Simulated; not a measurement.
# Si started on a P site in zincblende AlP, 16 atoms, charge −1, part 2 of 3

PAW. Earlier steps stand in the parts before.

### Step 3. Variant: mixer msr1, functional Hartree–Fock, at most 9 cycles

The input, in.yaml:

```yaml
crystal:
  lattice:
    - [10.940000, 0.000000, 0.000000]
    - [0.000000, 5.470000, 0.000000]
    - [0.000000, 0.000000, 5.470000]
  atoms:
    - { symbol: Al, position: [0.996433, 0.000451, 0.005837] }
    - { symbol: Al, position: [0.500409, 0.992072, 0.002256] }
    - { symbol: Al, position: [0.251678, 0.488831, 0.001344] }
    - { symbol: Al, position: [0.746607, 0.495558, 0.990465] }
    - { symbol: Al, position: [0.248826, 0.998151, 0.514537] }
    - { symbol: Al, position: [0.751002, 0.002164, 0.498085] }
    - { symbol: Al, position: [0.001133, 0.510989, 0.498976] }
    - { symbol: Al, position: [0.503186, 0.503118, 0.488820] }
    - { symbol: P, position: [0.124255, 0.247136, 0.245064] }
    - { symbol: P, position: [0.374620, 0.752439, 0.256248] }
    - { symbol: P, position: [0.878845, 0.745392, 0.249103] }
    - { symbol: P, position: [0.378870, 0.258995, 0.748564] }
    - { symbol: P, position: [0.878543, 0.242645, 0.755524] }
    - { symbol: P, position: [0.118377, 0.755068, 0.743695] }
    - { symbol: P, position: [0.621107, 0.754327, 0.751112] }
    - { symbol: Si, position: [0.620740, 0.246401, 0.248463] }
kpoints:
  mp_grid: { grid: [2, 2, 2], shift: [0.5, 0.5, 0.5] }
hamiltonian:
  xc: hf
total_charge: -1
scf:
  occupations: { method: fermi_dirac, width: 0.01 }
  max_iter: 9
  mixing: { algorithm: msr1 }
output:
  forces: true
  eigenvalues: true
  stress: true
```

Launch:

```
> dft run in.yaml --threads 8 --pin off --max-ram 13300MiB --runs-dir r --events-out ev --progress --plain
```

The log of the run:

```text
Pseudopotentials: kind: paw
Functional definition: HF
  exchange = exact_x
  correlation = 0
Crystal: 16 atoms, lattice volume = 327.335 Å³
Basis set: ecut = 420 eV, 6409 PW (Γ)
Bands: 48, of which v1, the nominal top of the filled ones, is band 32 counted from 1 (31 counted from 0)
Symmetry: 1 space group operations
Space group: P1 (ITA 1), of the structure as read, at distance tolerance 6.9e-5 Å
k-points: 4 of 8 (time reversal used)
Non-local potential: Al, projectors of the file, l = 0: 2, l = 1: 2, l = 2: 1
Non-local potential: P, projectors of the file, l = 0: 2, l = 1: 2, l = 2: 2
Non-local potential: Si, projectors of the file, l = 0: 2, l = 1: 2, l = 2: 2
PAW form: soft (Blöchl's): semilocal exchange-correlation on the pseudo side does not see the compensation charge
PAW frozen core: Al, regenerated for the run's functional, and the local potential with it (the file was generated under x = pbe(κ = 0.804, μ = 0.2195149727645171), c = pbe(β = 0.06672455060314922))
PAW frozen core: P, regenerated for the run's functional, and the local potential with it (the file was generated under x = pbe(κ = 0.804, μ = 0.2195149727645171), c = pbe(β = 0.06672455060314922))
PAW frozen core: Si, regenerated for the run's functional, and the local potential with it (the file was generated under x = pbe(κ = 0.804, μ = 0.2195149727645171), c = pbe(β = 0.06672455060314922))
PAW one-centre angular grid: Al, 110 points (default); XC on 64 Gauss nodes
PAW one-centre angular grid: P, 110 points (default); XC on 64 Gauss nodes
PAW one-centre angular grid: Si, 110 points (default); XC on 64 Gauss nodes
Initial density: superposition of atomic densities (neutral atoms scaled as one to the charged cell's electrons: chi_scale 0, normalization atom), corrected by the library's trained network
Initial wavefunctions: pseudopotential atomic-orbital guess
Functional: x = pbe(κ = 0.804, μ = 0.2195149727645171), c = none, warm-up for x = 0 pbe(κ = 0.804, μ = 0.2195149727645171) + 1 exact, c = none
SCF iter   1: F=—  HF=-9990.116387 eV  |F-HF|=—  |Δ(HF+E_count)|=         —  Δρ=3.91e-3  dr2=2.74e-1  ethr=1.77e-3  ⟨swp⟩=12.8  Hψ=1243  notcnv=0
preconditioner: auto → none  [insulator: Δε(μ)=2.348 eV  Ē_g=8.398 eV  σ=0.010 eV  W_gap=1.00  n_scr=54 (ndim 8)  ℏωp=16.4 eV  f_vac=0.000  D(μ)=0.00/eV (n_scr^D=0)]
SCF iter   2: F=—  HF=-9990.145822 eV  |F-HF|=—  |Δ(HF+E_count)|=   2.94e-2  Δρ=3.85e-3  dr2=5.35e-1  ethr=4.28e-4  ⟨swp⟩=8.0  Hψ=697  notcnv=0
iter 3 solved again at ethr=1.12e-5 eV; its pass at ethr=4.28e-4 eV (dr2=7.19e-3 eV) is discarded
SCF iter   3: F=—  HF=-9990.054816 eV  |F-HF|=—  |Δ(HF+E_count)|=   9.10e-2  Δρ=1.33e-3  dr2=7.05e-3  ethr=1.12e-5  ⟨swp⟩=5.0  Hψ=1052  notcnv=0
SCF iter   4: F=—  HF=-9990.054483 eV  |F-HF|=—  |Δ(HF+E_count)|=   3.33e-4  Δρ=6.90e-4  dr2=1.32e-3  ethr=1.10e-5  ⟨swp⟩=5.0  Hψ=419  notcnv=0  defer=1
SCF iter   5: F=-9990.054826 eV  HF=-9990.054974 eV  |F-HF|=1.48e-4  |Δ(HF+E_count)|=   4.91e-4  Δρ=1.54e-4  dr2=2.33e-4  ethr=2.06e-6  ⟨swp⟩=6.8  Hψ=590  notcnv=0  defer=4
SCF 1 stopped early in 5 iterations: F = -9990.054826 eV  dr2 = 2.33e-4
Initial density: handed on by an earlier stage of this run
Initial wavefunctions: those handed on with the density
Functional: x = 0 pbe(κ = 0.804, μ = 0.2195149727645171) + 1 exact, c = none
Exchange kernel: α = 1.0000, full range, Wigner–Seitz truncation, v(0) = 6179.4634 eV·Å³, q-mesh 2×2×2, nearest image of the exchange supercell L = 10.94 Å, pair-density grid 54×27×27, without the augmentation charges, whose exchange is taken in its separable form by FFT convolution over the k-point mesh (sized by the pseudopotential files, 75×40×40 at the most)
Frozen-core exchange: fock
SCF iter   1: F=—  HF=-10034.944860 eV  |F-HF|=—  |Δ(HF+E_count)|=         —  Δρ=6.74e-3  dr2=1.46e-1  ethr=3.65e-6  ⟨swp⟩=9.0  Hψ=1090  notcnv=0
preconditioner: auto → none  [insulator: Δε(μ)=7.814 eV  Ē_g=16.356 eV  σ=0.010 eV  W_gap=1.00  n_scr=54 (ndim 8)  ℏωp=16.2 eV  f_vac=0.000  D(μ)=0.00/eV (n_scr^D=0)]
SCF iter   2: F=—  HF=-10034.838514 eV  |F-HF|=—  |Δ(HF+E_count)|=   1.06e-1  Δρ=2.94e-3  dr2=2.98e-1  ethr=3.65e-6  ⟨swp⟩=4.0  Hψ=768  notcnv=0
SCF iter   3: F=—  HF=-10035.743587 eV  |F-HF|=—  |Δ(HF+E_count)|=   9.05e-1  Δρ=2.85e-3  dr2=7.64e-2  ethr=3.65e-6  ⟨swp⟩=5.0  Hψ=911  notcnv=0
SCF iter   4: F=-10035.872547 eV  HF=-10035.877157 eV  |F-HF|=4.61e-3  |Δ(HF+E_count)|=   1.34e-1  Δρ=1.21e-3  dr2=2.62e-2  ethr=3.65e-6  ⟨swp⟩=5.0  Hψ=759  notcnv=0
SCF 2 stopped early in 4 iterations: F = -10035.872547 eV  dr2 = 2.62e-2
  Residual-converged pass: ⟨swp⟩=4.0  Hψ=567  notcnv=0  max |occ|·‖R‖ = 5.5e-6 eV (tolerance 6.7e-6 eV)  dr2=2.62e-2  dr2_onsite=8.81e-5  max |Δocc| = 0.0e0
hybrid outer 1: dexx = +1.542e0 eV, tail = 5.48e-2 eV
SCF iter   1: F=—  HF=-10035.918747 eV  |F-HF|=—  |Δ(HF+E_count)|=         —  Δρ=6.74e-4  dr2=5.27e-3  ethr=4.28e-4  ⟨swp⟩=4.0  Hψ=429  notcnv=0
preconditioner: auto → none  [insulator: Δε(μ)=8.046 eV  Ē_g=16.528 eV  σ=0.010 eV  W_gap=1.00  n_scr=54 (ndim 8)  ℏωp=16.2 eV  f_vac=0.000  D(μ)=0.00/eV (n_scr^D=0)]
SCF iter   2: F=—  HF=-10035.930878 eV  |F-HF|=—  |Δ(HF+E_count)|=   1.21e-2  Δρ=2.67e-4  dr2=2.00e-3  ethr=2.92e-6  ⟨swp⟩=5.0  Hψ=735  notcnv=0
SCF iter   3: F=—  HF=-10035.936269 eV  |F-HF|=—  |Δ(HF+E_count)|=   5.39e-3  Δρ=3.49e-4  dr2=9.42e-4  ethr=4.70e-7  ⟨swp⟩=5.0  Hψ=721  notcnv=0
SCF iter   4: F=-10035.936933 eV  HF=-10035.937101 eV  |F-HF|=1.68e-4  |Δ(HF+E_count)|=   8.32e-4  Δρ=9.98e-5  dr2=2.48e-4  ethr=4.70e-7  ⟨swp⟩=4.2  Hψ=708  notcnv=0
SCF 3 stopped early in 4 iterations: F = -10035.936933 eV  dr2 = 2.48e-4
hybrid outer 2: dexx = +3.812e-2 eV, tail = 1.11e-3 eV, Δε = 6.06e-2 eV (about 7.27e-3 eV left of the loop's levels), ΔF = 1.55e-1 eV/Å (tail 9.01e-2)
[... from here the SCF cycle lines were not kept, up to the last twenty ...]
preconditioner: auto → none  [insulator: Δε(μ)=8.136 eV  Ē_g=16.560 eV  σ=0.010 eV  W_gap=1.00  n_scr=54 (ndim 8)  ℏωp=16.2 eV  f_vac=0.000  D(μ)=0.00/eV (n_scr^D=0)]
SCF iter   4: F=-10035.937041 eV  HF=-10035.937043 eV  |F-HF|=1.33e-6  |Δ(HF+E_count)|=   2.24e-6  Δρ=1.52e-5  dr2=2.15e-6  ethr=3.40e-9  ⟨swp⟩=4.5  Hψ=504  notcnv=0
SCF 4 stopped early in 4 iterations: F = -10035.937041 eV  dr2 = 2.15e-6
  Residual-converged pass: ⟨swp⟩=3.0  Hψ=448  notcnv=0  max |occ|·‖R‖ = 1.4e-6 eV (tolerance 6.7e-6 eV)  dr2=2.15e-6  dr2_onsite=1.78e-8  max |Δocc| = 0.0e0
hybrid outer 3: dexx = +3.570e-5 eV, tail = 4.54e-6 eV, Δε = 1.08e-2 eV (about 2.85e-3 eV left of the loop's levels), ΔF = 3.51e-2 eV/Å (tail 2.05e-2)
SCF iter   1: F=—  HF=-10035.937044 eV  |F-HF|=—  |Δ(HF+E_count)|=         —  Δρ=7.74e-6  dr2=4.89e-7  ethr=3.54e-8  ⟨swp⟩=7.2  Hψ=566  notcnv=0
preconditioner: auto → none  [insulator: Δε(μ)=8.139 eV  Ē_g=16.561 eV  σ=0.010 eV  W_gap=1.00  n_scr=54 (ndim 8)  ℏωp=16.2 eV  f_vac=0.000  D(μ)=0.00/eV (n_scr^D=0)]
SCF iter   2: F=—  HF=-10035.937044 eV  |F-HF|=—  |Δ(HF+E_count)|=   5.28e-8  Δρ=5.33e-6  dr2=1.40e-7  ethr=5.50e-10  ⟨swp⟩=6.0  Hψ=518  notcnv=0
SCF iter   3: F=-10035.937044 eV  HF=-10035.937044 eV  |F-HF|=3.74e-8  |Δ(HF+E_count)|=   2.37e-8  Δρ=2.39e-6  dr2=4.95e-8  ethr=1.54e-10  ⟨swp⟩=6.0  Hψ=542  notcnv=0
SCF 5 converged in 3 iterations: F = -10035.937044 eV  dr2 = 4.95e-8
  Residual-converged pass: ⟨swp⟩=3.0  Hψ=448  notcnv=0  max |occ|·‖R‖ = 2.9e-7 eV (tolerance 7.9e-7 eV)  dr2=4.98e-8  dr2_onsite=4.18e-10  max |Δocc| = 0.0e0
hybrid outer 4: dexx = +5.406e-7 eV, tail = 1.03e-7 eV, Δε = 7.33e-4 eV (about 3.08e-4 eV left of the loop's levels), ΔF = 1.46e-3 eV/Å (tail 2.47e-3)
SCF iter   1: F=—  HF=-10035.937044 eV  |F-HF|=—  |Δ(HF+E_count)|=         —  Δρ=3.10e-6  dr2=9.57e-8  ethr=8.00e-10  ⟨swp⟩=9.2  Hψ=616  notcnv=0
preconditioner: auto → none  [insulator: Δε(μ)=8.138 eV  Ē_g=16.561 eV  σ=0.010 eV  W_gap=1.00  n_scr=54 (ndim 8)  ℏωp=16.2 eV  f_vac=0.000  D(μ)=0.00/eV (n_scr^D=0)]
SCF iter   2: F=-10035.937044 eV  HF=-10035.937044 eV  |F-HF|=5.69e-9  |Δ(HF+E_count)|=   4.40e-8  Δρ=1.33e-6  dr2=1.23e-8  ethr=1.41e-10  ⟨swp⟩=6.2  Hψ=444  notcnv=0  defer=6
SCF 6 converged in 2 iterations: F = -10035.937044 eV  dr2 = 1.23e-8
  Residual-converged pass: ⟨swp⟩=3.0  Hψ=448  notcnv=0  max |occ|·‖R‖ = 3.5e-7 eV (tolerance 7.9e-7 eV)  dr2=1.24e-8  dr2_onsite=1.19e-10  max |Δocc| = 0.0e0
hybrid outer 5: dexx = +6.140e-9 eV, tail = 2.50e-8 eV, Δε = 2.15e-4 eV (about 5.72e-4 eV left of the loop's levels), ΔF = 9.89e-4 eV/Å (tail 1.71e-3)
SCF iter   1: F=—  HF=-10035.937044 eV  |F-HF|=—  |Δ(HF+E_count)|=         —  Δρ=1.48e-6  dr2=2.43e-8  ethr=1.95e-10  ⟨swp⟩=9.2  Hψ=613  notcnv=0
SCF iter   2: F=-10035.937044 eV  HF=-10035.937044 eV  |F-HF|=9.31e-10  |Δ(HF+E_count)|=   9.77e-9  Δρ=5.59e-7  dr2=1.75e-9  ethr=3.29e-11  ⟨swp⟩=3.2  Hψ=384  notcnv=0  defer=27
SCF 7 converged in 2 iterations: F = -10035.937044 eV  dr2 = 1.75e-9
  Residual-converged pass: ⟨swp⟩=3.0  Hψ=448  notcnv=0  max |occ|·‖R‖ = 1.6e-7 eV (tolerance 7.9e-7 eV)  dr2=1.71e-9  dr2_onsite=1.26e-11  max |Δocc| = 0.0e0
hybrid outer 6: dexx = +2.116e-9 eV, tail = 3.55e-9 eV, Δε = 1.05e-4 eV (about 1.61e-4 eV left of the loop's levels), ΔF = 6.79e-4 eV/Å (tail 6.50e-4)
hybrid SCF converged: 6 outer / 19 inner (+5 warm-up), last move |dexx| = 2.12e-9 eV, tail = 3.55e-9 eV
Stability not checked: this state was not tested for a lower state beside it, because the functional holds exact exchange (a hybrid, or Hartree-Fock), whose exchange loop this test does not read (fock_operator; see scf.lower_state_search)
Free energy (F): -10035.937044 eV
Harris-Foulkes:  -10035.937044 eV  (|F-HF|=9.31e-10)
Internal energy: -10035.937044 eV  (E = F + TS)
E sigma→0 (E₀):  -10035.937044 eV
Fermi energy:    7.536096 eV
--- Per-component energies (eV) ---
  E_band       = -209.415907
  E_kinetic    = 746.352840
  E_local      = -619.221527  (includes V_loc(G=0)·N_el)
  E_nonlocal   = 334.508349
  E_hartree    = 199.961139
  E_xc         = 0.000000
  E_vxc        = 0.000000  (∫ρ·V_xc dr)
  E_exx        = -486.873573  (= α·E_x^exact, valence–valence)
  E_paw        = -8378.221326  (= ΣΔE_a)
  E_vpaw       = -97.230612  (= ΣTr[D̂ρ^β])
  E_aug_tail   = 0.000010  (compensation charges beyond the density's cutoff)
  E_ewald      = -1829.607729
  E_core_change = -2.835235  (= ΣΔE_core)
  E_smearing   = -0.000000  (= −TS)
  E_closure    = 0.000006  (closes the sum)
  E_deformation_potential = -12.067882  (in the stress; not in F)
  Σ components = -10035.937044   (vs F -10035.937044, Δ=0.00e0)
--- Forces (eV/Å), atoms counted from 1 ---
  atom   1  Al     0.30547905    -0.09737048     0.00185597
  atom   2  Al    -0.30406807     0.45415118    -0.09789920
  atom   3  Al    -0.05703293     0.80171494    -0.03634438
  atom   4  Al    -0.06392477     0.04942758     0.40343199
  atom   5  Al     0.41267082     0.61764667    -0.78083441
  atom   6  Al    -0.26578265    -0.16671295     0.10976435
  atom   7  Al    -0.32461193    -1.31397398    -0.21324215
  atom   8  Al    -0.10253008     0.23035577     0.67289068
  atom   9  P      0.17037192     0.05429834     0.70709852
  atom  10  P     -1.09069204    -0.16628374    -0.34816132
  atom  11  P     -0.68880948     0.05078214    -0.13210817
  atom  12  P     -0.71602889    -0.66549367     0.03168308
  atom  13  P      0.03960294     0.82007274    -0.75156016
  atom  14  P      0.96524866    -0.29392442     1.19620991
  atom  15  P      0.73290918    -0.36884026    -0.54071965
  atom  16  Si     0.98720312    -0.00584592    -0.22206488
  max |Σ_I F_I| component: 4.87e-6 eV/Å
--- Stress (GPa, compression-positive) ---
        4.552647      -0.101834      -0.162247
       -0.101834       5.325228       0.191167
       -0.162247       0.191167       5.395897
  P = ⅓ Tr σ = 5.0913 GPa (50.913 kbar)
--- Band table (eV) ---
  k-point 0: bands = ["-13.1167", "-12.3565", "-11.5076", "-11.3863", "-11.1181", "-11.0313", "-10.7494", "-7.5363", "-4.5316", "-4.3420", "-4.2013", "-3.7094", "-3.4715", "-3.4020", "-2.2586", "-1.5141", "-0.9757", "-0.8295", "-0.7109", "-0.5020", "-0.2670", "0.1468", "0.2559", "0.3118", "0.7205", "0.8864", "1.0456", "1.1728", "1.8143", "2.2237", "2.7696", "3.4684", "11.6121", "11.8935", "11.9694", "12.4870", "12.5645", "12.6738", "13.0730", "13.6491", "13.9175", "14.0955", "14.7322", "14.8217", "14.9283", "15.0114", "15.1101", "15.1557"]
  k-point 1: bands = ["-13.1180", "-12.3518", "-11.4946", "-11.3632", "-11.1764", "-11.0325", "-10.7387", "-7.5019", "-4.4974", "-4.3581", "-4.2207", "-3.6660", "-3.5722", "-3.4390", "-2.2236", "-1.5464", "-0.9320", "-0.9066", "-0.7253", "-0.4429", "-0.2428", "0.1447", "0.2136", "0.3203", "0.6754", "1.0424", "1.0972", "1.1724", "1.8283", "2.2788", "2.8035", "3.2593", "11.6087", "11.9111", "11.9616", "12.5313", "12.5553", "12.5957", "13.0782", "13.6422", "13.9015", "14.1092", "14.7085", "14.8157", "14.9288", "15.0444", "15.0945", "15.1910"]
  k-point 2: bands = ["-13.1188", "-12.3480", "-11.5047", "-11.3601", "-11.1747", "-11.0324", "-10.7363", "-7.5012", "-4.4966", "-4.3619", "-4.2282", "-3.6501", "-3.5717", "-3.4495", "-2.2314", "-1.5399", "-0.9729", "-0.7424", "-0.6842", "-0.5864", "-0.2648", "0.1414", "0.2202", "0.3185", "0.6562", "1.0264", "1.0878", "1.1971", "1.8287", "2.3424", "2.7624", "3.2617", "11.6079", "11.8825", "11.9541", "12.5236", "12.5888", "12.6396", "13.0439", "13.6592", "13.9535", "14.0676", "14.6558", "14.8220", "14.9114", "15.0131", "15.1125", "15.2316"]
  k-point 3: bands = ["-13.1173", "-12.3534", "-11.5047", "-11.3986", "-11.1192", "-11.0315", "-10.7394", "-7.5410", "-4.5257", "-4.3476", "-4.1909", "-3.6834", "-3.4976", "-3.4182", "-2.2264", "-1.5417", "-0.9137", "-0.8641", "-0.6925", "-0.6208", "-0.2505", "0.1811", "0.2709", "0.3772", "0.6990", "0.8861", "1.0443", "1.1216", "1.8144", "2.2708", "2.7418", "3.4695", "11.6129", "11.8930", "11.9772", "12.5225", "12.5525", "12.6489", "13.0462", "13.6742", "13.8819", "14.1080", "14.6678", "14.7966", "14.9436", "15.0516", "15.1304", "15.2037"]
```

Wall time 53 s (8 threads of AMD EPYC 7R43, shared host); peak memory 1.3 GiB.

Against the first run: forces by 0.119 eV/Å rms; frontier spacing 8.14 eV (base 1.82). Total energies of different functionals, charges or dispersion terms don't compare.

### Step 4. Run again with at most 9 cycles

Edit in.yaml of step 3 so:

```diff
@@ -25,3 +25,3 @@
 hamiltonian:
-  xc: hf
+  xc: pbesol
 total_charge: -1
@@ -30,3 +30,2 @@
   max_iter: 9
-  mixing: { algorithm: msr1 }
 output:
```

Launch:

```
> dft run in.yaml --threads 8 --pin off --max-ram 13300MiB --runs-dir r --events-out ev --progress --plain
```

The log of the run, cut to the lines that bear on the results:

```text
[... 2 set-up lines as earlier in the session ...]
[...]
Crystal: 16 atoms, lattice volume = 327.335 Å³
Basis set: ecut = 420 eV, 6409 PW (Γ), exchange–correlation on 150×80×80 points (8 copies of the dense FFT grid, shifted against one another)
Bands: 48, of which v1, the nominal top of the filled ones, is band 32 counted from 1 (31 counted from 0)
[... 1 set-up line as earlier in the session ...]
[...]
  atom   5  Al     0.30031078     0.53836270    -0.61906308
  atom   6  Al    -0.14871983    -0.16443093     0.09306369
  atom   7  Al    -0.22350615    -1.13348527    -0.17569732
  atom   8  Al    -0.11235644     0.22203454     0.56131971
[...]
--- Stress (GPa, compression-positive) ---
       -0.202199      -0.076456      -0.159410
       -0.076455       1.100649       0.191789
       -0.159409       0.191793       1.155954
  P = ⅓ Tr σ = 0.6848 GPa (6.848 kbar)
--- Band table (eV) ---
[...]
```

It took 1.6 s on 8 threads of AMD EPYC 7R43, shared host; peak memory 0.69 GiB.

Compared with the base run, energy 0.0 meV/atom; forces by 0.000 eV/Å rms; frontier spacing 1.82 eV (base 1.82).

### Step 5. Variant: smearing width 0.1 eV, density threshold 0.001 eV

Edit in.yaml of step 4 so:

```diff
@@ -28,4 +28,5 @@
 scf:
-  occupations: { method: fermi_dirac, width: 0.01 }
-  max_iter: 9
+  occupations: { method: fermi_dirac, width: 0.1 }
+  max_iter: 80
+  convergence: { dr2_threshold: 1e-03 }
 output:
```

Launch:

```
> dft run in.yaml --threads 8 --pin off --max-ram 13300MiB --runs-dir r --events-out ev --progress --plain
```

The log of the run, cut to the lines that bear on the results:

```text
[... 2 set-up lines as earlier in the session ...]
[...]
Crystal: 16 atoms, lattice volume = 327.335 Å³
Basis set: ecut = 420 eV, 6409 PW (Γ), exchange–correlation on 150×80×80 points (8 copies of the dense FFT grid, shifted against one another)
Bands: 48, of which v1, the nominal top of the filled ones, is band 32 counted from 1 (31 counted from 0)
[... 1 set-up line as earlier in the session ...]
[...]
  atom   5  Al     0.30026920     0.53829937    -0.61900961
  atom   6  Al    -0.14851584    -0.16438930     0.09300440
  atom   7  Al    -0.22337937    -1.13342577    -0.17565345
  atom   8  Al    -0.11247296     0.22200312     0.56126157
[...]
--- Stress (GPa, compression-positive) ---
       -0.201781      -0.076486      -0.159398
       -0.076485       1.101200       0.191849
       -0.159398       0.191853       1.156502
  P = ⅓ Tr σ = 0.6853 GPa (6.853 kbar)
--- Band table (eV) ---
[...]
```

Wall time 2 s (8 threads of AMD EPYC 7R43, shared host); peak memory 0.7 GiB.

Against the first run: energy 0.0 meV/atom; forces by 0.000 eV/Å rms; frontier spacing 1.82 eV (base 1.82). These settings lie under the recommended ones, though here the change is small.

### Step 6. Changed settings: occupations Fermi–Dirac, density cutoff ratio 1

Edit in.yaml of step 5 so:

```diff
@@ -24,2 +24,3 @@
   mp_grid: { grid: [2, 2, 2], shift: [0.5, 0.5, 0.5] }
+basis: { ecutrho_ratio: 1 }
 hamiltonian:
@@ -28,5 +29,4 @@
 scf:
-  occupations: { method: fermi_dirac, width: 0.1 }
-  max_iter: 80
-  convergence: { dr2_threshold: 1e-03 }
+  occupations: { method: fermi_dirac, width: 0.01 }
+  max_iter: 50
 output:
```

Launch:

```
> dft run in.yaml --threads 8 --pin off --max-ram 13300MiB --runs-dir r --events-out ev --progress --plain
```

The log of the run, cut to the lines that bear on the results:

```text
settings of this run that can trade accuracy for cost: basis.ecutrho_ratio < 4. Do not mix this run's numbers with those of runs without the same settings; the input reference describes each key
[... 2 set-up lines as earlier in the session ...]
[...]
Crystal: 16 atoms, lattice volume = 327.335 Å³
Basis set: ecut = 420 eV, 6409 PW (Γ), exchange–correlation on 120×60×60 points (8 copies of the dense FFT grid, shifted against one another)
[...]
  atom   8  Al    -0.11371660     0.22227524     0.56248054
[...]
--- Stress (GPa, compression-positive) ---
       -0.091165      -0.077368      -0.157152
       -0.077368       1.208079       0.191148
       -0.157152       0.191152       1.263138
  P = ⅓ Tr σ = 0.7934 GPa (7.934 kbar)
--- Band table (eV) ---
[...]
settings of this run that can trade accuracy for cost: basis.ecutrho_ratio < 4. Do not mix this run's numbers with those of runs without the same settings; the input reference describes each key
```

Wall time 1.6 s (8 threads of AMD EPYC 7R43, shared host); peak memory 0.61 GiB.

Change from the base: energy +1.5 meV/atom; forces by 0.002 eV/Å rms; frontier spacing 1.82 eV (base 1.82). These settings lie under the recommended ones, though here the change is small.

### Step 7. Variant: charge changed by 6

Edit in.yaml of step 6 so:

```diff
@@ -24,9 +24,8 @@
   mp_grid: { grid: [2, 2, 2], shift: [0.5, 0.5, 0.5] }
-basis: { ecutrho_ratio: 1 }
 hamiltonian:
   xc: pbesol
-total_charge: -1
+total_charge: 5
 scf:
   occupations: { method: fermi_dirac, width: 0.01 }
-  max_iter: 50
+  max_iter: 80
 output:
```

Launch:

```
> dft run in.yaml --threads 8 --pin off --max-ram 13300MiB --runs-dir r --events-out ev --progress --plain
```

The log of the run, cut to the lines that bear on the results:

```text
[... 2 set-up lines as earlier in the session ...]
[...]
Crystal: 16 atoms, lattice volume = 327.335 Å³
Basis set: ecut = 420 eV, 6409 PW (Γ), exchange–correlation on 150×80×80 points (8 copies of the dense FFT grid, shifted against one another)
Bands: 45, of which v1, the nominal top of the filled ones, is band 29 counted from 1 (28 counted from 0)
[... 1 set-up line as earlier in the session ...]
[...]
  atom   5  Al     0.29440544     0.04643110     0.00970119
  atom   6  Al     0.95278828    -0.87779098     0.84996277
  atom   7  Al    -0.14792985    -0.84216862     0.30926589
  atom   8  Al    -0.96101609     0.89904270     1.30308148
[...]
--- Stress (GPa, compression-positive) ---
        7.750394      -0.183396      -0.111859
       -0.183394       9.265410       0.611598
       -0.111863       0.611599       9.017612
  P = ⅓ Tr σ = 8.6778 GPa (86.778 kbar)
--- Band table (eV) ---
[...]
```

It took 1.9 s on 8 threads of AMD EPYC 7R43, shared host; peak memory 0.69 GiB.

Compared with the base run, forces by 0.516 eV/Å rms. Total energies of different functionals, charges or dispersion terms don't compare.

[end of part 2 of 3]
